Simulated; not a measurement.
# In4As4W: the cost of one run

Method: DFT PBEsol, scalar-relativistic, plane waves, PAW.

The COD entry's cell or inner coordinates are ideal or old and differ from later refinements, so a difference from it is no clean test against experiment.

1 further run of the same task is left out (set aside as unsound or not needed).

### Step 1. The starting structure

Symmetry: Pm, No. 6, monoclinic system. The conventional cell has a = 6.087 Å, b = 4.304 Å, c = 23.457 Å, α = 90.00°, β = 90.00°, γ = 90.00°. Around In (site symmetry m) lie 3 As at 2.64 Å. As (site symmetry m) has 3 In at 2.64 Å in its first shell of neighbours. Around In (site symmetry m) lie 4 As at 2.64 to 2.66 Å. As (site symmetry m) has 4 In at 2.64 to 2.71 Å in its first shell of neighbours. In (site symmetry m) has 4 As at 2.63 to 2.71 Å in its first shell of neighbours. As (site symmetry m) is surrounded by 4 In at 2.59 to 2.66 Å. In (site symmetry m) has 3 As at 2.59 to 2.61 Å in its first shell of neighbours. Around As (site symmetry m) lie 3 In at 2.61 to 2.64 Å.

As a file:

```cif
data_structure
_symmetry_space_group_name_H-M 'P 1'
_symmetry_Int_Tables_number 1
_cell_length_a 4.3045
_cell_length_b 6.0875
_cell_length_c 23.4567
_cell_angle_alpha 90.000
_cell_angle_beta 90.000
_cell_angle_gamma 90.000
_cell_volume 614.65
loop_
_atom_site_label
_atom_site_type_symbol
_atom_site_fract_x
_atom_site_fract_y
_atom_site_fract_z
_atom_site_occupancy
In1 In 0.50000 0.50000 0.36237 1
As1 As 0.00000 0.25000 0.36237 1
In2 In 0.00000 0.00000 0.45412 1
As2 As 0.50000 0.75000 0.45412 1
In3 In 0.50000 0.50694 0.55096 1
As3 As 0.00000 0.25896 0.54561 1
In4 In 0.00000 0.93854 0.61842 1
As4 As 0.50000 0.72539 0.64829 1
```

Miller indices refer to the conventional cell of the relaxed bulk, F-43m (No. 216): a = 6.087 Å, b = 6.087 Å, c = 6.087 Å, α = 90.00°, β = 90.00°, γ = 90.00°.

This (110) slab, 6.5 Å thick as cut, with 17 Å of vacuum; its outer planes are InAs (top) and InAs (bottom), was relaxed beforehand with its lower half held: -41352.8867 eV, gap on the mesh 0.51 eV (a mesh can miss band crossings, so it may be none), dipole along +c -0.022 e·Å per cell.

### Step 2. W at the top (As) site

With the adsorbate the run is spin-polarised.

input.yaml reads:

```yaml
crystal:
  lattice:
    - [4.3044884351, 0.0, 0.0]
    - [0.0, 6.087465924, 0.0]
    - [0.0, 0.0, 25.4567326526]
  atoms:
    - { symbol: In, position: [0.5, 0.5, 0.3338998809] }
    - { symbol: As, position: [0.0, 0.25, 0.3338998809] }
    - { symbol: In, position: [0.0, 0.0, 0.4184450677] }
    - { symbol: As, position: [0.5, 0.75, 0.4184450677] }
    - { symbol: In, position: [0.5, 0.5069416511, 0.5076704869] }
    - { symbol: As, position: [0.0, 0.2589646917, 0.5027477948] }
    - { symbol: In, position: [0.0, -0.061463873, 0.5698342525] }
    - { symbol: As, position: [0.5, 0.7253852663, 0.5973610936] }
    - { symbol: W, position: [0.5, 0.7253852663, 0.7081372894], spin: 4.0 }
basis:
  ecutwfc: 420
kpoints:
  mp_grid: { grid: [7, 5, 1] }
hamiltonian:
  xc: pbesol
scf:
  occupations: { method: gaussian, width: 0.1 }
output:
  forces: true
  eigenvalues: true
  populations: true
magnetization:
  spin_polarized: true
relax:
  adjacent_minimum: "off"
  f_tol: 0.03
  max_steps: 70
  constraints: [{ sites: [0, 1, 2, 3] }]
efield:
  axis: 3
  dipole_correction: true
  ramp_width: 0.04
```

Run with:

```sh
$ dft run input.yaml --threads 2 --pin off --max-ram 5120MiB --backend cpu --events-out ev --progress --plain --runs-dir out
```

What time and memory should one allow on 2 threads of Arm Neoverse V2, shared host?

About 28 min, with a peak of 1.6 GiB.
